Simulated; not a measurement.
# Zr3TiN4: from a guess to a relaxed structure

The task: take a trial cell of Zr3TiN4 to zero force and stress.

Computed with an electronic-structure code (DFT PBE, scalar-relativistic, plane waves, PAW, unless a step's input says otherwise).

**1. The structure to begin with**

It takes space group P4/mmm (No. 123, tetragonal). Conventional cell: a = 3.348 Å, b = 3.348 Å, c = 9.470 Å, α = 90.00°, β = 90.00°, γ = 90.00°. Zr (site symmetry 4/mmm) is surrounded by 6 N at 2.37 Å. Zr (site symmetry 4mm) is surrounded by 6 N at 2.37 Å. Around Ti (site symmetry 4/mmm) lie 6 N at 2.37 Å. Around N (site symmetry 4mm) lie 5 Zr at 2.37 Å and 1 Ti at 2.37 Å. N (site symmetry 4/mmm) is surrounded by 4 Ti at 2.37 Å and 2 Zr at 2.37 Å. N (site symmetry 4/mmm) has 6 Zr at 2.37 Å as nearest neighbours.

Coordinates:

```cif
data_structure
_symmetry_space_group_name_H-M 'P4/mmm'
_symmetry_Int_Tables_number 123
_cell_length_a 3.3480
_cell_length_b 3.3480
_cell_length_c 9.4695
_cell_angle_alpha 90.000
_cell_angle_beta 90.000
_cell_angle_gamma 90.000
_cell_volume 106.14
loop_
_atom_site_label
_atom_site_type_symbol
_atom_site_symmetry_multiplicity
_atom_site_Wyckoff_symbol
_atom_site_fract_x
_atom_site_fract_y
_atom_site_fract_z
_atom_site_occupancy
Zr1 Zr 1 a 0.00000 0.00000 0.00000 1
Zr2 Zr 2 h 0.50000 0.50000 0.25000 1
Ti1 Ti 1 b 0.00000 0.00000 0.50000 1
N1 N 2 g 0.00000 0.00000 0.25000 1
N2 N 1 d 0.50000 0.50000 0.50000 1
N3 N 1 c 0.50000 0.50000 0.00000 1
```

The start is an ordering of an alloy on its end members' structure types: elements ordered on the sites of the TiN type, Ti/Zr on Ti (P4/mmm, No. 123).

**2. A first look at the guess**

input.yaml reads:

```yaml
crystal:
  lattice:
    - [3.34798101, 0.0, 0.0]
    - [0.0, 3.34798101, 0.0]
    - [0.0, 0.0, 9.46952031]
  atoms:
    - { symbol: Zr, position: [0.0, 0.0, 0.0] }
    - { symbol: Zr, position: [0.5, 0.5, 0.25] }
    - { symbol: Zr, position: [0.5, 0.5, 0.75] }
    - { symbol: Ti, position: [0.0, 0.0, 0.5], spin: 1.0 }
    - { symbol: "N", position: [0.0, 0.0, 0.25] }
    - { symbol: "N", position: [0.5, 0.5, 0.5] }
    - { symbol: "N", position: [0.0, 0.0, 0.75] }
    - { symbol: "N", position: [0.5, 0.5, 0.0] }
basis:
  ecutwfc: 420
kpoints:
  mp_grid: { grid: [6, 6, 2] }
hamiltonian:
  xc: pbe
scf:
  occupations: { method: gaussian, width: 0.1 }
  lower_state_search: "off"
output:
  forces: true
  stress: true
  eigenvalues: true
  populations: true
magnetization:
  spin_polarized: true
```

Run with:

```console
$ dft run input.yaml --threads 1 --pin off --max-ram 2560MiB --backend cpu --events-out ev --progress --plain --runs-dir out
```

Output, shortened:

```text
[...]
SCF converged after 19 iterations
Magnetization: 0.0000 μB (34.0000 up, 34.0000 down)
Absolute magnetization: 0.0000 μB (∫|ρ↑−ρ↓|, with the PAW one-centre terms)
Spin contamination: 0.0000 ħ² per cell (⟨S²⟩ above its minimum at these occupations)
[...]
Free energy (F): -16599.419083 eV
[...]
E sigma→0 (E₀):  -16599.409251 eV
Entropy (-TS):   -0.019665 eV (-2.458 meV/atom)
Fermi energy:    14.807577 eV
[...]
--- Forces (eV/Å), atoms counted from 1 ---
  atom   1  Zr    -0.00000000     0.00000000     0.00000000
  atom   2  Zr    -0.00000000     0.00000000     0.78405559
  atom   3  Zr     0.00000000     0.00000000    -0.78405559
  atom   4  Ti     0.00000000     0.00000000     0.00000000
  atom   5  N      0.00000000     0.00000000     0.26394217
  atom   6  N      0.00000000    -0.00000000    -0.00000000
  atom   7  N     -0.00000000     0.00000000    -0.26394217
  atom   8  N     -0.00000000    -0.00000000    -0.00000000
[...]
--- Stress (GPa, compression-positive) ---
      -25.183202       0.000000      -0.000000
        0.000000     -25.183202      -0.000000
       -0.000000      -0.000000     -25.436333
  P = ⅓ Tr σ = -25.2676 GPa (-252.676 kbar)
--- Band table (eV; the first three rows and the last of 40) ---
[...]
--- Löwdin populations: 8 sites ---
  site symbol       q [e]    m [muB]
     0     Zr     11.1747     0.0000
     1     Zr     11.1521     0.0000
     2     Zr     11.1521     0.0000
     3     Ti     11.0418     0.0000
     4      N      5.7864    -0.0000
     5      N      5.8557    -0.0000
     6      N      5.7864    -0.0000
     7      N      5.7670    -0.0000
  spilling = 0.004174 (of n_electrons = 68.000000)
```

Wall time 11 s (1 thread of Intel Xeon Gold 6455B (Sapphire Rapids), shared host); peak memory 0.5 GiB.

Per atom:

```csv
atom,Löwdin electrons
Zr1,11.17
Zr2,11.15
Zr3,11.15
Ti4,11.04
N5,5.79
N6,5.86
N7,5.79
N8,5.77
```

The Löwdin counts miss 0.28 of the 68 electrons, which the atomic orbitals do not span, so they are no charges.

The probe gives pressure -25.3 GPa, largest force 0.78 eV/Å, gap on this mesh none (metal). A cheap, loose relaxation comes first.

**3. A loose first relaxation**

input.yaml, as its differences from that of step 2:

```diff
@@ -30 +30,6 @@
   spin_polarized: true
+relax:
+  adjacent_minimum: "off"
+  f_tol: 0.04
+  max_steps: 70
+  cell: { stress_tol: 0.4 }
```

Run with:

```console
$ dft run input.yaml --threads 1 --pin off --max-ram 2560MiB --backend cpu --events-out ev --progress --plain --runs-dir out
```

Output:

```text
Warning: RAYON_NUM_THREADS=1 ignored (pool sized by the plan → 1); use --threads N
Engine: dft, x86_64-unknown-linux-gnu
Pseudopotentials: kind: paw
Pseudopotential: Zr, paw, valence charge 12, recommended cutoff 420 eV (normal), Zr.paw
Pseudopotential: Ti, paw, valence charge 12, recommended cutoff 420 eV (normal), Ti.paw
Pseudopotential: N, paw, valence charge 5, recommended cutoff 420 eV (normal), N.paw
Functional definition: PBE
  parameter kappa = 0.804
  parameter beta = 0.06672455060314922
  exchange = pbe_x(kappa = kappa, mu = beta*pi^2/3)
  correlation = pbe_c(beta = beta)
Crystal: 8 atoms, lattice volume = 106.144 Å³
Basis set: ecut = 420 eV, 2111 PW (Γ), exchange–correlation on 48×48×128 points (8 copies of the dense FFT grid, shifted against one another)
Bands: 43, of which v1, the nominal top of the filled ones, is band 34 counted from 1 (33 counted from 0)
Symmetry: 16 space group operations
Space group: P4/mmm (ITA 123), of the structure as read, at distance tolerance 4.7e-5 Å
Magnetic group: BNS 123.339 (UNI 999), of the structure as read, at distance tolerance 4.7e-5 Å
k-points: 20 of 72
Non-local potential: Zr, projectors of the file, l = 0: 3, l = 1: 2, l = 2: 2, l = 3: 2
Non-local potential: Ti, projectors of the file, l = 0: 3, l = 1: 2, l = 2: 3, l = 3: 1
Non-local potential: N, projectors of the file, l = 0: 2, l = 1: 2, l = 2: 1
PAW form: soft (Blöchl's): semilocal exchange-correlation on the pseudo side does not see the compensation charge
PAW one-centre angular grid: Zr, 590 points (default); XC on 64 Gauss nodes
PAW one-centre angular grid: Ti, 590 points (default); XC on 64 Gauss nodes
PAW one-centre angular grid: N, 110 points (default); XC on 64 Gauss nodes
Initial density: superposition of atomic densities (chi_scale 0.1, normalization cell, long waves kept (reshape's long-wave potential 0.43 eV rms))
Starting moments: Σ|m| = 1 μB on 1 of 8 sites
Initial wavefunctions: pseudopotential atomic-orbital guess
Functional: x = pbe(κ = 0.804, μ = 0.2195149727645171), c = pbe(β = 0.06672455060314922)
SCF iter   1: F=—  HF=-16600.943638 eV  |F-HF|=—  |Δ(HF+E_count)|=         —  Δρ=5.53e-2 (↑5.53e-2 ↓2.26e-2)  dr2=2.35e1  dr2_m=5.73e-1  M=0.059 μB ∫|m|=0.204 μB  β_m=0.30  ethr=3.10e-3  ⟨swp⟩=5.0  Hψ=6346  notcnv=0  defer=2
preconditioner: auto → Kerker (q_TF=auto, 2.533 Å⁻¹)  [metal: Δε(μ)=0.008 eV  Ē_g=8.518 eV  σ=0.100 eV  W_gap=0.04  n_scr=26 (ndim 8)  ℏωp=21.6 eV  f_vac=0.000  D(μ)=3.70/eV (n_scr^D=26)]
spin=Collinear: Kerker preconditioning applied to the charge; magnetization (m = ρ↑ − ρ↓) channel mixes plain (no charge-response kernel on spin).
SCF iter   2: F=—  HF=-16599.705681 eV  |F-HF|=—  |Δ(HF+E_count)|=    1.24e0  Δρ=2.41e-2 (↑2.41e-2 ↓1.77e-2)  dr2=5.79e0  dr2_m=1.75e-1  M=0.231 μB ∫|m|=0.364 μB  β_m=0.30  ethr=3.10e-3  ⟨swp⟩=3.0  Hψ=3660  notcnv=0  defer=92
SCF iter   3: F=—  HF=-16599.517287 eV  |F-HF|=—  |Δ(HF+E_count)|=   1.88e-1  Δρ=1.85e-2 (↑1.08e-2 ↓1.85e-2)  dr2=8.20e-1  dr2_m=4.89e-2  M=0.335 μB ∫|m|=0.439 μB  β_m=0.30  ethr=3.10e-3  ⟨swp⟩=2.8  Hψ=2457  notcnv=0  defer=90
SCF iter   4: F=—  HF=-16599.666145 eV  |F-HF|=—  |Δ(HF+E_count)|=   1.49e-1  Δρ=2.62e-2 (↑2.62e-2 ↓9.06e-3)  dr2=4.58e0  dr2_m=9.43e-2  M=0.152 μB ∫|m|=0.256 μB  β_m=0.30  ethr=1.21e-3  ⟨swp⟩=3.2  Hψ=3959  notcnv=0  defer=103
SCF iter   5: F=—  HF=-16599.418719 eV  |F-HF|=—  |Δ(HF+E_count)|=   2.47e-1  Δρ=7.15e-3 (↑4.99e-3 ↓7.15e-3)  dr2=5.35e-2  dr2_m=2.38e-2  M=0.235 μB ∫|m|=0.313 μB  β_m=0.30  ethr=1.21e-3  ⟨swp⟩=3.1  Hψ=2727  notcnv=0  defer=105
SCF iter   6: F=—  HF=-16599.410486 eV  |F-HF|=—  |Δ(HF+E_count)|=   8.23e-3  Δρ=4.83e-3 (↑4.83e-3 ↓4.07e-3)  dr2=2.01e-2  dr2_m=1.70e-2  M=0.209 μB ∫|m|=0.280 μB  β_m=0.30  ethr=7.87e-5  ⟨swp⟩=2.1  Hψ=2770  notcnv=0  defer=93
SCF iter   7: F=—  HF=-16599.412871 eV  |F-HF|=—  |Δ(HF+E_count)|=   2.38e-3  Δρ=5.29e-3 (↑5.29e-3 ↓2.18e-3)  dr2=4.54e-2  dr2_m=1.22e-2  M=0.188 μB ∫|m|=0.252 μB  β_m=0.30  ethr=2.96e-5  ⟨swp⟩=1.9  Hψ=1737  notcnv=0  defer=93
Mixer restart at iter 7: flushing history
spin-set hold released at iteration 7 (site moments contracting): the magnetisation degrees of freedom join the quasi-Newton model from the next iteration; the mixer history was flushed
SCF iter   8: F=—  HF=-16599.413053 eV  |F-HF|=—  |Δ(HF+E_count)|=   1.82e-4  Δρ=3.20e-3 (↑2.53e-3 ↓3.20e-3)  dr2=2.72e-3  dr2_m=7.55e-3  M=0.175 μB ∫|m|=0.235 μB  β_m=0.42  ethr=2.96e-5  ⟨swp⟩=2.0  Hψ=1995  notcnv=0  defer=90
SCF iter   9: F=—  HF=-16599.414686 eV  |F-HF|=—  |Δ(HF+E_count)|=   1.63e-3  Δρ=2.61e-3 (↑2.61e-3 ↓1.94e-3)  dr2=4.55e-3  dr2_m=4.80e-3  M=0.153 μB ∫|m|=0.206 μB  β_m=0.24  ethr=4.00e-6  ⟨swp⟩=1.6  Hψ=1999  notcnv=0  defer=90
SCF iter  10: F=—  HF=-16599.416174 eV  |F-HF|=—  |Δ(HF+E_count)|=   1.49e-3  Δρ=1.73e-3 (↑1.50e-3 ↓1.73e-3)  dr2=7.47e-4  dr2_m=2.47e-3  M=0.125 μB ∫|m|=0.169 μB  β_m=0.50  ethr=4.00e-6  ⟨swp⟩=1.6  Hψ=1892  notcnv=0  defer=89
SCF iter  11: F=—  HF=-16599.418217 eV  |F-HF|=—  |Δ(HF+E_count)|=   2.04e-3  Δρ=5.58e-4 (↑5.34e-4 ↓5.58e-4)  dr2=5.31e-5  dr2_m=2.75e-4  M=0.062 μB ∫|m|=0.085 μB  β_m=0.73  ethr=1.10e-6  ⟨swp⟩=2.1  Hψ=2930  notcnv=0  defer=89
SCF iter  12: F=—  HF=-16599.418902 eV  |F-HF|=—  |Δ(HF+E_count)|=   6.85e-4  Δρ=2.16e-4 (↑1.21e-4 ↓2.16e-4)  dr2=3.64e-4  dr2_m=6.90e-6  M=0.011 μB ∫|m|=0.015 μB  β_m=0.74  ethr=7.80e-8  ⟨swp⟩=3.0  Hψ=3472  notcnv=0  defer=97
SCF iter  13: F=—  HF=-16599.418914 eV  |F-HF|=—  |Δ(HF+E_count)|=   1.17e-5  Δρ=1.04e-4 (↑7.36e-5 ↓1.04e-4)  dr2=1.49e-4  dr2_m=9.48e-7  M=0.003 μB ∫|m|=0.004 μB  β_m=0.71  ethr=7.80e-8  ⟨swp⟩=2.0  Hψ=2789  notcnv=0  defer=97
SCF iter  14: F=—  HF=-16599.418909 eV  |F-HF|=—  |Δ(HF+E_count)|=   4.59e-6  Δρ=2.07e-5 (↑2.07e-5 ↓1.74e-5)  dr2=7.11e-6  dr2_m=5.62e-8  M=-0.001 μB ∫|m|=0.001 μB  β_m=0.69  ethr=7.80e-8  ⟨swp⟩=1.6  Hψ=1845  notcnv=0  defer=97
SCF iter  15: F=—  HF=-16599.419083 eV  |F-HF|=—  |Δ(HF+E_count)|=   1.74e-4  Δρ=1.05e-5 (↑1.05e-5 ↓9.67e-6)  dr2=1.06e-6  dr2_m=1.82e-8  M=-0.000 μB ∫|m|=0.000 μB  β_m=0.68  ethr=1.05e-8  ⟨swp⟩=2.0  Hψ=2759  notcnv=0  defer=97
SCF iter  16: F=—  HF=-16599.419083 eV  |F-HF|=—  |Δ(HF+E_count)|=   2.68e-8  Δρ=4.40e-6 (↑4.05e-6 ↓4.40e-6)  dr2=1.62e-7  dr2_m=5.31e-9  M=0.000 μB ∫|m|=0.000 μB  β_m=0.81  ethr=1.56e-9  ⟨swp⟩=1.4  Hψ=1655  notcnv=0  defer=97
iter 17 did not close the SCF: its close was put off for a magnetic moment that had not settled (scf_convergence_deferred on its scf_iter line)
SCF iter  17: F=-16599.419083 eV  HF=-16599.419083 eV  |F-HF|=2.22e-9  |Δ(HF+E_count)|=   1.05e-8  Δρ=1.26e-6 (↑1.16e-6 ↓1.26e-6)  dr2=3.79e-9  dr2_m=5.94e-10  M=0.000 μB ∫|m|=0.000 μB  β_m=0.84  ethr=1.47e-10  ⟨swp⟩=10.5  Hψ=6261  notcnv=0
iter 18 did not close the SCF: its close was put off for a magnetic moment that had not settled (scf_convergence_deferred on its scf_iter line)
SCF iter  18: F=-16599.419083 eV  HF=-16599.419083 eV  |F-HF|=0.00e0  |Δ(HF+E_count)|=  1.64e-10  Δρ=4.22e-7 (↑4.22e-7 ↓2.65e-7)  dr2=1.53e-10  dr2_m=8.99e-11  M=0.000 μB ∫|m|=0.000 μB  β_m=0.92  ethr=5.57e-12  ⟨swp⟩=1.0  Hψ=4239  notcnv=0
SCF iter  19: F=-16599.419083 eV  HF=-16599.419083 eV  |F-HF|=5.53e-10  |Δ(HF+E_count)|=  2.18e-10  Δρ=3.13e-7 (↑1.99e-7 ↓3.13e-7)  dr2=5.91e-10  dr2_m=8.00e-12  M=0.000 μB ∫|m|=0.000 μB  ethr=1.00e-12  ⟨swp⟩=1.0  Hψ=4012  notcnv=0
WARN: the starting moments were not kept: the SCF closed with an absolute magnetisation of 1.3e-5 μB, where they sum to 1 μB in size (1 site). That is at most 0.1 of that sum. Measured as dr2_m measures the in/out step, that magnetisation stands 3.0e-11 eV from none, at or under the dr2_threshold of 1.0e-7 eV: it is no larger than a step whose dr2_m would equal this threshold. The system may hold no moment; this SCF shows only that its start led to no more than that. To try another start: raise the starting moments (crystal.atoms[].spin, magnetization.per_species, magnetization.initial_magnetization, or on a non-collinear deck that types none of these the spinor_matrix: blocks that start its atoms; where the total moment is fixed, keep their sum and leave initial_magnetization as it is; typed ones take the place of any that the run laid by itself, positive ones on a crystal's lanthanoids without a Hubbard term where scf.initial_density.shell_occupations: [] is typed) or, if the notice of its spin-set hold's release reads "site moments contracting" or "site moments show no strong build", lengthen the hold (scf.mixing.spin_hold: { on: { confirm: 4 } }). Each may lead to a state that holds a moment. A second SCF, from the converged charge density, with the starting moments and any scf.initial_density.shell_occupations laid on it anew, would have followed, and was not run: the deck does not ask for one (magnetization.retry_lost_moments is false, the default). To let it run, set magnetization.retry_lost_moments: true and run the deck again, where that key's refused combinations let it; where memory then withholds it, that run's warning says so.
SCF 1 converged in 19 iterations: F = -16599.419083 eV  dr2 = 5.91e-10
relax step   1: F+E_penalty+E_count = -16599.41908344 eV  Δ(F+E_penalty+E_count) = +0.000e0 eV  max|allowed force component| = 7.841e-1 eV/Å  Δτ_max = 0.0000 Å  P = -25.268 GPa  Ω = 106.144 Å³  (19 SCF iters, accepted)
[... 23 lines left out ...]
relax step   2: F+E_penalty+E_count = -16600.69978574 eV  Δ(F+E_penalty+E_count) = -1.281e0 eV  max|allowed force component| = 4.799e-1 eV/Å  Δτ_max = 0.0506 Å  P = +3.841 GPa  Ω = 91.457 Å³  energy of the carried Pulay correction = +3.317e-2 eV  (11 SCF iters, dr2 threshold 8.00e-7 eV, accepted)
[... 17 lines left out ...]
relax step   3: F+E_penalty+E_count = -16600.73992441 eV  Δ(F+E_penalty+E_count) = -4.014e-2 eV  max|allowed force component| = 1.457e-1 eV/Å  Δτ_max = 0.0301 Å  P = -0.281 GPa  Ω = 92.910 Å³  energy of the carried Pulay correction = +2.967e-2 eV  (9 SCF iters, dr2 threshold 8.00e-7 eV, accepted)
[... 13 lines left out ...]
relax step   4: F+E_penalty+E_count = -16600.74346521 eV  Δ(F+E_penalty+E_count) = -3.541e-3 eV  max|allowed force component| = 3.308e-2 eV/Å  Δτ_max = 0.0152 Å  P = +0.267 GPa  Ω = 92.731 Å³  energy of the carried Pulay correction = +3.010e-2 eV  (7 SCF iters, dr2 threshold 8.00e-7 eV, accepted)
[... 13 lines left out ...]
relax step   5: F+E_penalty+E_count = -16600.74354757 eV  Δ(F+E_penalty+E_count) = -8.236e-5 eV  max|allowed force component| = 6.269e-3 eV/Å  Δτ_max = 0.0015 Å  P = +0.004 GPa  Ω = 92.822 Å³  energy of the carried Pulay correction = +2.988e-2 eV  (6 SCF iters, dr2 threshold 8.00e-7 eV, accepted)
[... 12 lines left out ...]
relax step   6: F+E_penalty+E_count = -16600.72729809 eV  Δ(F+E_penalty+E_count) = +1.625e-2 eV  max|allowed force component| = 5.348e-3 eV/Å  Δτ_max = 0.0000 Å  P = -0.289 GPa  Ω = 92.822 Å³  stress off target by 3.25e-1 GPa  SCF on the basis re-selected at this cell (its energy is not comparable with the rows above)  (6 SCF iters)
basis re-selected at this cell: Δ(F+E_penalty+E_count) = +1.625e-2 eV, ΔP = -0.293 GPa vs the last step (what re-selecting the basis moved, of the pressure what is left beyond the Pulay correction that the steps carried, after the strain that the cell walked since its last selection, with what the two solves' SCF thresholds leave and, on support functions, any second-order correction that the steps lacked; it is no measure of the basis error at this ecutwfc). This SCF's stress stands 3.25e-1 GPa from its target on what of the cell is left free (relax.cell.stress_tol is 4.00e-1 GPa) and its largest allowed force component is 5.35e-3 eV/Å (relax.f_tol is 4.00e-2 eV/Å): within both
SCF converged after 6 iterations
Magnetization: -0.0000 μB (34.0000 up, 34.0000 down)
Absolute magnetization: 0.0000 μB (∫|ρ↑−ρ↓|, with the PAW one-centre terms)
Spin contamination: 0.0000 ħ² per cell (⟨S²⟩ above its minimum at these occupations)
Per-site moments (μB) at R_I (Å): [(-2.764507995671203e-8, 0.934359025983708), (-6.832046767062933e-8, 0.9004422513230136), (-6.832046771222313e-8, 0.9004422513230141), (-2.1894565346681748e-6, 0.9067873263895286), (7.939474484811207e-8, 0.9067873263895286), (1.9685132521347433e-7, 0.9004422513230136), (7.939474481611827e-8, 0.9067873263895295), (-8.349267022964569e-8, 0.934359025983708)]
Free energy (F): -16600.727298 eV
Harris-Foulkes:  -16600.727298 eV  (|F-HF|=2.45e-9)
Internal energy: -16600.711917 eV  (E = F + TS)
E sigma→0 (E₀):  -16600.719607 eV
Entropy (-TS):   -0.015381 eV (-1.923 meV/atom)
Fermi energy:    17.191706 eV
--- Per-component energies (eV) ---
  E_band       = -187.126721
  E_kinetic    = 1807.009650
  E_local      = -2748.669057  (includes V_loc(G=0)·N_el)
  E_nonlocal   = 421.136546
  E_hartree    = 914.718481
  E_xc         = -831.942366
  E_vxc        = -1012.744336  (∫ρ·V_xc dr)
  E_paw        = -10415.134976  (= ΣΔE_a)
  E_vpaw       = -483.297613  (= ΣTr[D̂ρ^β])
  E_aug_tail   = 0.000573  (compensation charges beyond the density's cutoff)
  E_ewald      = -5747.830768
  E_smearing   = -0.015381  (= −TS)
  E_closure    = 0.000000  (closes the sum)
  Σ components = -16600.727298   (vs F -16600.727298, Δ=0.00e0)
--- Forces (eV/Å), atoms counted from 1 ---
  atom   1  Zr     0.00000000     0.00000000     0.00000000
  atom   2  Zr     0.00000000     0.00000000    -0.00315808
  atom   3  Zr    -0.00000000    -0.00000000     0.00315808
  atom   4  Ti     0.00000000     0.00000000     0.00000000
  atom   5  N     -0.00000000    -0.00000000     0.00534827
  atom   6  N      0.00000000     0.00000000     0.00000000
  atom   7  N      0.00000000     0.00000000    -0.00534827
  atom   8  N      0.00000000    -0.00000000     0.00000000
  max |Σ_I F_I| component: 6.45e-27 eV/Å
--- Stress (GPa, compression-positive) ---
       -0.325298       0.000000       0.000000
        0.000000      -0.325298       0.000000
        0.000000       0.000000      -0.215200
  P = ⅓ Tr σ = -0.2886 GPa (-2.886 kbar)
--- Band table (eV; the first three rows and the last of 40) ---
  k-point 0 ↑: bands = ["-40.6997", "-32.2842", "-32.1506", "-32.1207", "-16.9283", "-16.9251", "-16.9251", "-10.7425", "-10.4385", "-10.2006", "-10.2006", "-10.0730", "-10.0360", "-10.0360", "-9.9534", "-9.9534", "0.9051", "1.5559", "1.6684", "2.0331", "11.2755", "11.3795", "12.4706", "13.8307", "13.8307", "13.9171", "13.9686", "13.9686", "14.1429", "14.1429", "14.7398", "14.7398", "14.7510", "15.0261", "15.2195", "16.7932", "16.7932", "16.8117", "17.8430", "18.2641", "19.1310", "19.1310", "19.3417"]
[... 3 lines left out ...]
--- Relaxed structure (5 steps of the walk, 5 accepted, 1 SCFs on fresh bases) ---
  F+E_penalty+E_count = -16600.72729809 eV   max|allowed force component| = 5.348e-3 eV/Å   (the final SCF, on the basis selected at the relaxed cell)
  cell:  # Å, volume = 92.8218 Å³
    - [3.203353228295455, 3.676962933110541e-33, -2.4745147702849568e-33]
    - [3.676962933110541e-33, 3.203353228295455, -2.725338646801496e-34]
    - [-6.998985378615946e-33, -7.708421759391844e-34, 9.045664763362844]
  atoms:
    - { symbol: Zr, position: [-1.829347188944364e-33, 9.18379481357584e-34, -4.29352069980473e-20] }
    - { symbol: Zr, position: [0.49999999999999994, 0.49999999999999994, 0.2586810518250854] }
    - { symbol: Zr, position: [0.49999999999999994, 0.49999999999999994, 0.7413189481749146] }
    - { symbol: Ti, position: [4.4799895073018426e-33, 9.219748010790722e-34, 0.49999999999999994] }
    - { symbol: N, position: [-2.023579579134709e-33, 1.0354520797885363e-33, 0.25698056871371144] }
    - { symbol: N, position: [0.49999999999999994, 0.49999999999999994, 0.49999999999999994] }
    - { symbol: N, position: [-1.5633787427957694e-33, 1.0354520797885361e-33, 0.7430194312862886] }
    - { symbol: N, position: [0.49999999999999994, 0.49999999999999994, -4.2935206998047514e-20] }
--- Löwdin populations: 8 sites ---
  site symbol       q [e]    m [muB]
     0     Zr     11.2269    -0.0000
     1     Zr     11.2371    -0.0000
     2     Zr     11.2371    -0.0000
     3     Ti     11.0968    -0.0000
     4      N      5.7261     0.0000
     5      N      5.7680     0.0000
     6      N      5.7261     0.0000
     7      N      5.7234    -0.0000
  spilling = 0.003800 (of n_electrons = 68.000000)
```

Wall time 51 s (1 thread of Intel Xeon Gold 6455B (Sapphire Rapids), shared host); peak memory 0.54 GiB.

Step by step:

```csv
step,E - E(step 1) (eV/cell),largest force component (eV/Å),pressure (GPa),volume (Å³)
1,0.0000,0.7841,-25.27,106.14
2,-1.2807,0.4799,3.84,91.46
3,-1.3208,0.1457,-0.28,92.91
4,-1.3244,0.0331,0.27,92.73
5,-1.3245,0.0063,0.00,92.82
6,-1.3082,0.0053,-0.29,92.82
```

Step 1 is the start. Step 6 repeats the geometry before it on a plane-wave basis chosen anew for that cell, so its energy need not be comparable with the rows above.

|  | before | after | change |
| --- | --- | --- | --- |
| a (Å) | 3.348 | 3.203 | -4.3 % |
| b (Å) | 3.348 | 3.203 | -4.3 % |
| c (Å) | 9.470 | 9.046 | -4.5 % |
| volume (Å³/atom) | 13.27 | 11.60 | -12.6 % |
| shortest distance (Å) | 2.367 | 2.183 | -7.8 % |
| space group (0.01 Å) | P4/mmm | P4/mmm | same |

The run keeps the 16 symmetry operations of the start, so it could not have lowered the symmetry.

Site by site:

```csv
atom,Löwdin electrons
Zr1,11.23
Zr2,11.24
Zr3,11.24
Ti4,11.10
N5,5.73
N6,5.77
N7,5.73
N8,5.72
```

The Löwdin counts miss 0.26 of the 68 electrons, which the atomic orbitals do not span, so they are no charges.

(Part 1 of 2 ends here.)
